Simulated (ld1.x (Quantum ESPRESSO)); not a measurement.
# Pseudopotential generation for I: RRKJ, PBEsol

Aim: build the potential from the settings below, then test how well it stands in for the atom: other configurations, scattering, ghost states and the plane-wave cutoff that it needs.

The numbers are computed with ld1.x (Quantum ESPRESSO) 7.5 (PBEsol, scalar-relativistic, spin-unpolarised reference atom).

## Step 1: The atom and the settings

The settings as typed:

```
element                 : iodine (I, Z = 53)
type                    : norm-conserving RRKJ (Kleinman–Bylander form)
frozen core             : [Kr]
valence charge          : 17
reference configuration : 4d10 5s2 5p5
partial waves           : 5p (bound): rc 1.80 bohr; 4d (bound): rc 1.00 bohr; 5s (bound): rc 1.85 bohr
local potential         : the s channel
core correction         : not asked for
```

The outer shells as boxes (Hund's rule for the drawing; the calculation is spin-unpolarised):

```
[Kr] core
4d [↑↓][↑↓][↑↓][↑↓][↑↓]
5s [↑↓]
5p [↑↓][↑↓][↑ ]
```

An earlier all-electron run gives the scale for the radii.

All-electron outer shells of the reference configuration (PBEsol, scalar-relativistic, ld1.x):

```csv
shell,level (eV),outermost node (bohr),outermost maximum (bohr)
4s,-180.33,0.37,0.68
4p,-127.38,0.37,0.72
4d,-50.21,0.35,0.78
5s,-17.45,0.88,1.70
5p,-7.10,0.96,2.02
```

## Step 2: The generation run

I.in

```
 &input
   title='I', zed=53., rel=1, dft='PBESOL', iswitch=3,
   config='[Kr] 4d10 5s2 5p5',
   nld=3, rlderiv=2.00, eminld=-6.0, emaxld=5.0, deld=0.02
 /
 &inputp
   pseudotype=2, tm=.false., rho0=0.005, lloc=0,
   nlcc=.false.,
   file_pseudopw='I.UPF', file_wfcaegen='ae.wfc', file_wfcncgen='nc.wfc', file_beta='beta', file_chi='chi'
 /
3
5P  2  1   5.00   0.00  1.80  1.80  0.0
4D  3  2  10.00   0.00  1.00  1.00  0.0
5S  1  0   2.00   0.00  1.85  1.85  0.0
 &test
   configts(1)='4d10 5s2 5p5'
 /
```

Run with:

```sh
ld1.x < I.in > I.out
```

What the program wrote to I.out (without the banner and most projector matrices):

```text
     Program LD1 v.7.5
     --------------------------- All-electron run ----------------------------

     I
     scalar relativistic calculation

     atomic number is 53.00
     dft =PBESOL   lsd =0 sic =0 latt =0  beta=0.20 tr2=1.0E-14
     Exchange-correlation= PBESOL
                           (   1   4  10   8   0   0   0)
     mesh =1247 r(mesh) =  99.95380 a.u. xmin = -7.00 dx = 0.01250
     1 Ry =  13.60569312 eV, c = 137.03599908

     n l     nl                  e(Ry)          e(Ha)          e(eV)
     1 0     1S 1( 2.00)     -2423.1522     -1211.5761    -32968.6655
     2 0     2S 1( 2.00)      -374.4034      -187.2017     -5094.0174
     2 1     2P 1( 6.00)      -336.0910      -168.0455     -4572.7508
     3 0     3S 1( 2.00)       -75.5480       -37.7740     -1027.8832
     3 1     3P 1( 6.00)       -63.1349       -31.5674      -858.9936
     4 0     4S 1( 2.00)       -13.2540        -6.6270      -180.3301
     4 1     4P 1( 6.00)        -9.3621        -4.6811      -127.3785
     3 2     3D 1(10.00)       -44.5332       -22.2666      -605.9049
     4 2     4D 1(10.00)        -3.6904        -1.8452       -50.2098
     5 0     5S 1( 2.00)        -1.2824        -0.6412       -17.4481
     5 1     5P 1( 5.00)        -0.5217        -0.2608        -7.0974

     final scf error:  6.9E-15 reached in  24 iterations

     Etot =  -14226.855743 Ry,   -7113.427871 Ha, -193566.233338 eV

     Ekin =   14932.528507 Ry,    7466.264254 Ha,  203167.400422 eV
     Encl =  -34430.723132 Ry,  -17215.361566 Ha, -468453.852935 eV
     Eh   =    5627.370299 Ry,    2813.685150 Ha,   76564.273384 eV
     Exc  =    -356.031418 Ry,    -178.015709 Ha,   -4844.054210 eV

     normalization and overlap integrals

     s(1S/1S) =  1.000000  <r> =   0.0272  <r2> =    0.0010  r(max) =   0.0175
     s(2S/2S) =  1.000000  <r> =   0.1172  <r2> =    0.0162  r(max) =   0.0995
     s(2P/2P) =  1.000000  <r> =   0.1025  <r2> =    0.0128  r(max) =   0.0794
     s(3S/3S) =  1.000000  <r> =   0.3143  <r2> =    0.1129  r(max) =   0.2843
     s(3P/3P) =  1.000000  <r> =   0.3123  <r2> =    0.1131  r(max) =   0.2807
     s(4S/4S) =  1.000000  <r> =   0.7401  <r2> =    0.6189  r(max) =   0.6820
     s(4P/4P) =  1.000000  <r> =   0.7922  <r2> =    0.7153  r(max) =   0.7169
     s(3D/3D) =  1.000000  <r> =   0.2887  <r2> =    0.0986  r(max) =   0.2327
     s(4D/4D) =  1.000000  <r> =   0.9219  <r2> =    0.9959  r(max) =   0.7825
     s(5S/5S) =  1.000000  <r> =   1.9635  <r2> =    4.3733  r(max) =   1.6984
     s(5P/5P) =  1.000000  <r> =   2.4695  <r2> =    7.0537  r(max) =   2.0233

     ------------------------ End of All-electron run ------------------------

     --------------------- Generating NC pseudopotential ---------------------

      Generating local pot.: lloc=0, matching radius rcloc =   1.8500

      Wfc   5P  rcut= 1.786  Estimated cut-off energy=       53.72 Ry
      This function has    0 nodes for 0 < r <    1.786

      Wfc   4D  rcut= 1.005  Estimated cut-off energy=      231.51 Ry
      This function has    0 nodes for 0 < r <    1.005

     ------------------- End of pseudopotential generation -------------------

     [... the all-electron block is printed once more ...]


     Computing logarithmic derivative in   2.01069
     Message from routine run_pseudo:
     Warning: convergence not achieved
     Computing logarithmic derivative in   2.01069
     Computing the partial wave expansion
       no projector for channel:   0
     R is outside the sphere for l=    1 j= 0.00
     R is outside the sphere for l=    2 j= 0.00

     ---------------------- Testing the pseudopotential ----------------------

     I
     scalar relativistic calculation

     atomic number is 53.00   valence charge is 17.00
     dft =PBESOL   lsd =0 sic =0 latt =0  beta=0.20 tr2=1.0E-14
     mesh =1247 r(mesh) =  99.95380 xmin = -7.00 dx = 0.01250

     n l     nl             e AE (Ry)        e PS (Ry)    De AE-PS (Ry)
     3 2     4D   1(10.00)       -3.69035       -3.69035        0.00000
     1 0     5S   1( 2.00)       -1.28241       -1.28242        0.00001
     2 1     5P   1( 5.00)       -0.52165       -0.52165        0.00000

     eps = 4.1E-12  iter =201

     Etot =  -14226.855743 Ry,   -7113.427871 Ha, -193566.233338 eV
     Etotps =  -218.737460 Ry,    -109.368730 Ha,   -2976.074755 eV

     Ekin =     142.475878 Ry,      71.237939 Ha,    1938.483077 eV
     Encl =    -336.302611 Ry,    -168.151305 Ha,   -4575.630120 eV
     Ehrt =     183.299159 Ry,      91.649579 Ha,    2493.912105 eV
     Ecxc =     -21.513797 Ry,     -10.756898 Ha,    -292.710114 eV
     Epseu=    -186.696090 Ry,     -93.348045 Ha,   -2540.129703 eV

     ---------------------- End of pseudopotential test ----------------------
```

It took 3 s on 1 thread of Neoverse-V2, shared host. This counts the later configuration tests of the new file too.

All-electron and pseudo partial waves u(r) = r·R(r), from the program's wave files:

| r (bohr) | 5p AE | 5p PS | 4d AE | 4d PS |
| --- | --- | --- | --- | --- |
| 0.093 | -0.0882 | 0.0010 | -0.3455 | 0.0097 |
| 0.185 | 0.1835 | 0.0041 | -0.6228 | 0.0716 |
| 0.278 | 0.1735 | 0.0103 | -0.3805 | 0.2168 |
| 0.370 | -0.0192 | 0.0208 | 0.0885 | 0.4360 |
| 0.463 | -0.2113 | 0.0371 | 0.5425 | 0.6932 |
| 0.555 | -0.3176 | 0.0602 | 0.8693 | 0.9259 |
| 0.648 | -0.3318 | 0.0913 | 1.0616 | 1.0891 |
| 0.740 | -0.2744 | 0.1300 | 1.1378 | 1.1571 |
| 0.833 | -0.1718 | 0.1767 | 1.1333 | 1.1432 |
| 0.925 | -0.0488 | 0.2294 | 1.0773 | 1.0790 |
| 1.018 | 0.0805 | 0.2874 | 0.9917 | 0.9917 |
| 1.110 | 0.2031 | 0.3474 | 0.8937 | 0.8937 |
| 1.203 | 0.3153 | 0.4087 | 0.7916 | 0.7916 |
| 1.295 | 0.4119 | 0.4676 | 0.6939 | 0.6939 |
| 1.388 | 0.4943 | 0.5237 | 0.6020 | 0.6020 |
| 1.480 | 0.5608 | 0.5740 | 0.5195 | 0.5195 |
| 1.573 | 0.6138 | 0.6182 | 0.4453 | 0.4453 |
| 1.665 | 0.6534 | 0.6543 | 0.3808 | 0.3808 |
| 1.758 | 0.6822 | 0.6822 | 0.3239 | 0.3239 |
| 1.850 | 0.7006 | 0.7006 | 0.2752 | 0.2752 |
| 1.943 | 0.7107 | 0.7107 | 0.2330 | 0.2330 |
| 2.035 | 0.7134 | 0.7134 | 0.1972 | 0.1972 |
| 2.128 | 0.7100 | 0.7100 | 0.1662 | 0.1662 |
| 2.220 | 0.7017 | 0.7017 | 0.1403 | 0.1403 |
| 2.313 | 0.6892 | 0.6892 | 0.1180 | 0.1180 |
| 2.405 | 0.6735 | 0.6735 | 0.0994 | 0.0994 |

## Step 3: Transferability test

I.test.in

```
 &input
   title='I', zed=53., rel=1, dft='PBESOL', iswitch=2,
   config='[Kr] 4d10 5s2 5p5'
 /
 &test
   file_pseudo='I.UPF', nconf=8,
   configts(1)='4d10 5s2 5p5',
   configts(2)='4d10 5s2 5p4',
   configts(3)='4d10 5s2 5p3',
   configts(4)='4d10 5s2 5p2',
   configts(5)='4d10 5s2 5p1',
   configts(6)='4d9 5s2 5p6',
   configts(7)='4d10 5s1 5p6',
   configts(8)='4d10 5s1 5p5'
 /
```

Run with:

```sh
ld1.x < I.test.in > I.test.out
```

I.test.out, the pseudopotential blocks, each with the warnings that came before it:

```text
     Warning: convergence not achieved
     ---------------------- Testing the pseudopotential ----------------------

     I
     scalar relativistic calculation

     atomic number is 53.00   valence charge is 17.00
     dft =PBESOL   lsd =0 sic =0 latt =0  beta=0.20 tr2=1.0E-14
     mesh =1247 r(mesh) =  99.95380 xmin = -7.00 dx = 0.01250

     n l     nl             e AE (Ry)        e PS (Ry)    De AE-PS (Ry)
     3 2     4D   1(10.00)       -3.69035       -3.69035        0.00000
     1 0     5S   1( 2.00)       -1.28241       -1.28242        0.00001
     2 1     5P   1( 5.00)       -0.52165       -0.52165        0.00000

     eps = 1.8E-11  iter =201

     Etot =  -14226.855743 Ry,   -7113.427871 Ha, -193566.233339 eV
     Etotps =  -218.737460 Ry,    -109.368730 Ha,   -2976.074755 eV

     Ekin =     142.475878 Ry,      71.237939 Ha,    1938.483077 eV
     Encl =    -336.302611 Ry,    -168.151305 Ha,   -4575.630120 eV
     Ehrt =     183.299159 Ry,      91.649579 Ha,    2493.912105 eV
     Ecxc =     -21.513797 Ry,     -10.756898 Ha,    -292.710114 eV
     Epseu=    -186.696090 Ry,     -93.348045 Ha,   -2540.129703 eV

     ---------------------- End of pseudopotential test ----------------------

     Warning: convergence not achieved
     ---------------------- Testing the pseudopotential ----------------------

     I
     [...]
     n l     nl             e AE (Ry)        e PS (Ry)    De AE-PS (Ry)
     3 2     4D   1(10.00)       -4.39184       -4.38663       -0.00521  !
     1 0     5S   1( 2.00)       -1.93353       -1.93290       -0.00063
     2 1     5P   1( 4.00)       -1.13018       -1.12990       -0.00028

     eps = 6.8E-12  iter =201

     Etot =  -14226.036179 Ry,   -7113.018090 Ha, -193555.082609 eV
     Etotps =  -217.917793 Ry,    -108.958897 Ha,   -2964.922624 eV
     dEtot_ae =       0.819563 Ry
     dEtot_ps =       0.819667 Ry,   Delta E=      -0.000103 Ry

     [...]
     ---------------------- End of pseudopotential test ----------------------

     Warning: convergence not achieved
     ---------------------- Testing the pseudopotential ----------------------

     I
     [...]
     n l     nl             e AE (Ry)        e PS (Ry)    De AE-PS (Ry)
     3 2     4D   1(10.00)       -5.18416       -5.17104       -0.01313  !
     1 0     5S   1( 2.00)       -2.65186       -2.65024       -0.00162
     2 1     5P   1( 3.00)       -1.80279       -1.80201       -0.00078

     eps = 4.0E-11  iter =201

     Etot =  -14224.574753 Ry,   -7112.287377 Ha, -193535.198896 eV
     Etotps =  -216.456476 Ry,    -108.228238 Ha,   -2945.040388 eV
     dEtot_ae =       2.280989 Ry
     dEtot_ps =       2.280984 Ry,   Delta E=       0.000006 Ry

     [...]
     ---------------------- End of pseudopotential test ----------------------

     Warning: convergence not achieved
     ---------------------- Testing the pseudopotential ----------------------

     I
     [...]
     n l     nl             e AE (Ry)        e PS (Ry)    De AE-PS (Ry)
     3 2     4D   1(10.00)       -6.05132       -6.02772       -0.02360  !
     1 0     5S   1( 2.00)       -3.42221       -3.41927       -0.00295
     2 1     5P   1( 2.00)       -2.52540       -2.52392       -0.00149

     eps = 5.6E-12  iter =201

     Etot =  -14222.414945 Ry,   -7111.207473 Ha, -193505.813214 eV
     Etotps =  -214.297199 Ry,    -107.148600 Ha,   -2915.661929 eV
     dEtot_ae =       4.440797 Ry
     dEtot_ps =       4.440261 Ry,   Delta E=       0.000536 Ry

     [...]
     ---------------------- End of pseudopotential test ----------------------

     Warning: convergence not achieved
     ---------------------- Testing the pseudopotential ----------------------

     I
     [...]
     n l     nl             e AE (Ry)        e PS (Ry)    De AE-PS (Ry)
     3 2     4D   1(10.00)       -6.98315       -6.94674       -0.03640  !
     1 0     5S   1( 2.00)       -4.23395       -4.22935       -0.00460
     2 1     5P   1( 1.00)       -3.28763       -3.28523       -0.00240

     eps = 6.0E-11  iter =201

     Etot =  -14219.512137 Ry,   -7109.756068 Ha, -193466.318488 eV
     Etotps =  -211.395503 Ry,    -105.697752 Ha,   -2876.182347 eV
     dEtot_ae =       7.343606 Ry
     dEtot_ps =       7.341957 Ry,   Delta E=       0.001649 Ry

     [...]
     ---------------------- End of pseudopotential test ----------------------

     Warning: convergence not achieved
     ---------------------- Testing the pseudopotential ----------------------

     I
     [...]
     n l     nl             e AE (Ry)        e PS (Ry)    De AE-PS (Ry)
     3 2     4D   1( 9.00)       -4.16384       -4.23339        0.06955  !
     1 0     5S   1( 2.00)       -1.41603       -1.41710        0.00107
     2 1     5P   1( 6.00)       -0.59924       -0.59506       -0.00418

     eps = 5.4E-12  iter =201

     Etot =  -14223.490447 Ry,   -7111.745223 Ha, -193520.446154 eV
     Etotps =  -215.334168 Ry,    -107.667084 Ha,   -2929.770609 eV
     dEtot_ae =       3.365296 Ry
     dEtot_ps =       3.403292 Ry,   Delta E=      -0.037996 Ry

     [...]
     ---------------------- End of pseudopotential test ----------------------

     Warning: convergence not achieved
     ---------------------- Testing the pseudopotential ----------------------

     I
     [...]
     n l     nl             e AE (Ry)        e PS (Ry)    De AE-PS (Ry)
     3 2     4D   1(10.00)       -3.78644       -3.79057        0.00413
     1 0     5S   1( 1.00)       -1.33546       -1.33557        0.00011
     2 1     5P   1( 6.00)       -0.56078       -0.56050       -0.00028

     eps = 4.8E-11  iter =201

     Etot =  -14226.087998 Ry,   -7113.043999 Ha, -193555.787637 eV
     Etotps =  -217.969481 Ry,    -108.984741 Ha,   -2965.625871 eV
     dEtot_ae =       0.767745 Ry
     dEtot_ps =       0.767979 Ry,   Delta E=      -0.000234 Ry

     [...]
     ---------------------- End of pseudopotential test ----------------------

     Warning: convergence not achieved
     ---------------------- Testing the pseudopotential ----------------------

     I
     [...]
     n l     nl             e AE (Ry)        e PS (Ry)    De AE-PS (Ry)
     3 2     4D   1(10.00)       -4.48950       -4.48858       -0.00093
     1 0     5S   1( 1.00)       -1.98869       -1.98805       -0.00064
     2 1     5P   1( 5.00)       -1.17356       -1.17287       -0.00069

     eps = 8.2E-12  iter =201

     Etot =  -14225.226941 Ry,   -7112.613471 Ha, -193544.072370 eV
     Etotps =  -217.108671 Ry,    -108.554336 Ha,   -2953.913957 eV
     dEtot_ae =       1.628801 Ry
     dEtot_ps =       1.628789 Ry,   Delta E=       0.000013 Ry

     [...]
     ---------------------- End of pseudopotential test ----------------------
```

The tests as a table, with energies relative to 4d10 5s2 5p5. A star marks tests that logged a warning.

| valence configuration | charge | ΔE all-electron (eV) | error AE − PS (meV) |
| --- | --- | --- | --- |
| 4d10 5s2 5p4 * | +1 | 11.151 | -1.4 |
| 4d10 5s2 5p3 * | +2 | 31.034 | +0.1 |
| 4d10 5s2 5p2 * | +3 | 60.420 | +7.3 |
| 4d10 5s2 5p1 * | +4 | 99.915 | +22 |
| 4d9 5s2 5p6 * | 0 | 45.787 | -517 |
| 4d10 5s1 5p6 * | 0 | 10.446 | -3.2 |
| 4d10 5s1 5p5 * | +1 | 22.161 | +0.2 |

## Step 4: Logarithmic derivatives

Taken from the files of the generation run. The phase is arctan(r·u′/u) with u = r·R, unwrapped, with energies in Ry. A pole is an energy at which the radial function vanishes at the test radius. The pseudo phase is shifted by a multiple of π to meet the all-electron one at the reference energy. Levels narrower than the energy grid can be missing from the poles. The last column is the largest difference on the grid between −1 and +1 Ry.

| channel | radius (bohr) | reference (Ry) | poles AE | poles PS | window around the reference with phases within 0.05 rad (Ry) | largest difference near zero (rad) |
| --- | --- | --- | --- | --- | --- | --- |
| s | 2.01 | -1.28 | 1.87 | 1.70 | below 4.2 | 0.007 |
| p | 2.01 | -0.52 | 3.82 | 3.54 | the whole range | 0.007 |
| d | 2.01 | -3.69 | -3.52 | -3.52 | below -0.3 | 0.145 |

Phases (rad) along the scan:

| E (Ry) | d AE | d PS | s AE | s PS |
| --- | --- | --- | --- | --- |
| -6.00 | 1.344 | 1.347 | 1.307 | 1.304 |
| -5.48 | 1.325 | 1.328 | 1.285 | 1.282 |
| -4.96 | 1.295 | 1.299 | 1.256 | 1.253 |
| -4.44 | 1.228 | 1.235 | 1.219 | 1.215 |
| -3.92 | 0.655 | 0.675 | 1.166 | 1.162 |
| -3.40 | -1.641 | -1.638 | 1.086 | 1.081 |
| -2.88 | -1.753 | -1.747 | 0.951 | 0.946 |
| -2.36 | -1.802 | -1.792 | 0.689 | 0.684 |
| -1.84 | -1.841 | -1.826 | 0.132 | 0.129 |
| -1.32 | -1.881 | -1.859 | -0.627 | -0.627 |
| -0.80 | -1.929 | -1.897 | -1.074 | -1.076 |
| -0.28 | -1.992 | -1.942 | -1.286 | -1.289 |
| 0.24 | -2.083 | -2.001 | -1.402 | -1.407 |
| 0.76 | -2.227 | -2.083 | -1.475 | -1.482 |
| 1.28 | -2.483 | -2.204 | -1.527 | -1.536 |
| 1.80 | -2.954 | -2.398 | -1.566 | -1.578 |
| 2.32 | -3.585 | -2.722 | -1.599 | -1.615 |
| 2.84 | -4.038 | -3.212 | -1.628 | -1.649 |
| 3.36 | -4.284 | -3.709 | -1.655 | -1.683 |
| 3.88 | -4.423 | -4.045 | -1.681 | -1.721 |
| 4.40 | -4.511 | -4.245 | -1.709 | -1.766 |
| 4.92 | -4.572 | -4.370 | -1.740 | -1.827 |

## Step 5: Plane-wave convergence, by spherical Bessel functions

This step uses the generator's waves and projectors in a separate script. Basis: spherical Bessel functions vanishing at 20 bohr, q² up to the cutoff; potential fixed at the reference.

All-electron valence levels (Ry): 5p -0.5216, 4d -3.6904, 5s -1.2824. The lowest levels of each channel (Ry) by cutoff; the last column sums, over occupied levels, occupation times the distance from the level at 400 Ry. A positive value at high cutoff is not a bound level.

| cutoff (Ry) | p #1 | d #1 | s #1 | f #1 | Σ f·Δε (mRy) |
| --- | --- | --- | --- | --- | --- |
| 8 | -0.4824 | 0.0123 | -1.2005 | 0.1157 | 37388.6 |
| 18 | -0.5190 | -0.2314 | -1.2688 | 0.1157 | 34631.9 |
| 35 | -0.5216 | -1.7844 | -1.2812 | 0.1157 | 19064.3 |
| 55 | -0.5217 | -3.3251 | -1.2821 | 0.1157 | 3654.7 |
| 80 | -0.5217 | -3.6573 | -1.2824 | 0.1157 | 332.2 |
| 120 | -0.5217 | -3.6878 | -1.2824 | 0.1157 | 27.4 |
| 160 | -0.5217 | -3.6897 | -1.2824 | 0.1157 | 8.1 |
| 200 | -0.5217 | -3.6903 | -1.2824 | 0.1157 | 1.9 |
| 260 | -0.5217 | -3.6904 | -1.2824 | 0.1157 | 0.8 |
| 350 | -0.5217 | -3.6905 | -1.2824 | 0.1157 | 0.2 |
| 400 | -0.5217 | -3.6905 | -1.2824 | 0.1157 | 0.0 |

The sum stays within 10 mRy from 160 Ry and within 1 mRy from 260 Ry. The sum leaves out empty levels, which can need more. Ghost test: no level below the all-electron spectrum of its channel (p, d, s, f tested).

## Step 6: Results

| quantity | value |
| --- | --- |
| cutoffs for 10 and 1 mRy, occupied levels | 160 Ry and 260 Ry |
| bound ghosts | none found |
| largest test error (AE − PS) | -517 meV, for 4d9 5s2 5p6 (one of 8 tests with a warning) |
| largest phase difference near zero energy, channels read | 0.145 rad |

By total energies transferability is poor: the largest error is 517 meV on 45.8 eV, for 4d9 5s2 5p6. That test lies far up in energy; among those under 40 eV, nearer to bonding, the largest error is 3.2 meV. By its cutoff, 160 Ry for the looser tolerance, it is very hard. The slowest occupied level is 4d: taken alone it needs 160 Ry to come within 1 mRy, against 40 Ry for 5s. No bound ghost shows below the valence levels. Near zero energy the largest phase difference among the channels read is 0.14 rad, in the d channel. All of this concerns the isolated atom, not yet a solid.
